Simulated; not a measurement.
# Te: which structure is lowest

Program: an electronic-structure code. Level of theory: DFT r2SCAN, scalar-relativistic, plane waves, PAW. These are calculated values, not measurements.

### 1 The structure to begin with

Symmetry: Imma, No. 74, orthorhombic system. Conventional cell: a = 5.916 Å, b = 7.752 Å, c = 3.070 Å, α = 90.00°, β = 90.00°, γ = 90.00°. Around Te (site symmetry mm2) lie 4 Te at 2.96 to 3.07 Å.

As a file:

```cif
data_structure
_symmetry_space_group_name_H-M 'Imma'
_symmetry_Int_Tables_number 74
_cell_length_a 5.9156
_cell_length_b 7.7519
_cell_length_c 3.0703
_cell_angle_alpha 90.000
_cell_angle_beta 90.000
_cell_angle_gamma 90.000
_cell_volume 140.80
loop_
_atom_site_label
_atom_site_type_symbol
_atom_site_symmetry_multiplicity
_atom_site_Wyckoff_symbol
_atom_site_fract_x
_atom_site_fract_y
_atom_site_fract_z
_atom_site_occupancy
Te1 Te 4 e 0.50000 0.25000 0.74907 1
```

This is candidate A: structure listed in a database for this formula (Imma, No. 74).

(A quick probe on a coarse mesh, which set the mesh and smearing, is not shown.)

### 3 Relaxing cell and atoms (candidate A)

The input, input.yaml:

```yaml
crystal:
  lattice:
    - [-2.9577914636, 3.8759656627, 1.5351528885]
    - [2.9577914636, -3.8759656627, 1.5351528885]
    - [2.9577914636, 3.8759656627, -1.5351528885]
  atoms:
    - { symbol: Te, position: [0.99907098, 0.24907098, 0.75] }
    - { symbol: Te, position: [0.00092902, 0.75092902, 0.25] }
basis:
  ecutwfc: 500
kpoints:
  mp_grid: { grid: [20, 20, 20] }
hamiltonian:
  xc: r2scan
scf:
  occupations: { method: gaussian, width: 0.1 }
output:
  forces: true
  stress: true
  eigenvalues: true
relax:
  adjacent_minimum: "off"
  f_tol: 0.01
  max_steps: 80
  cell: { stress_tol: 0.05 }
```

**Question.** How long does this run take on 1 thread of an x86-64 CPU, shared host, and how much memory does it need?

About 10 min, with a peak of 2.2 GiB.
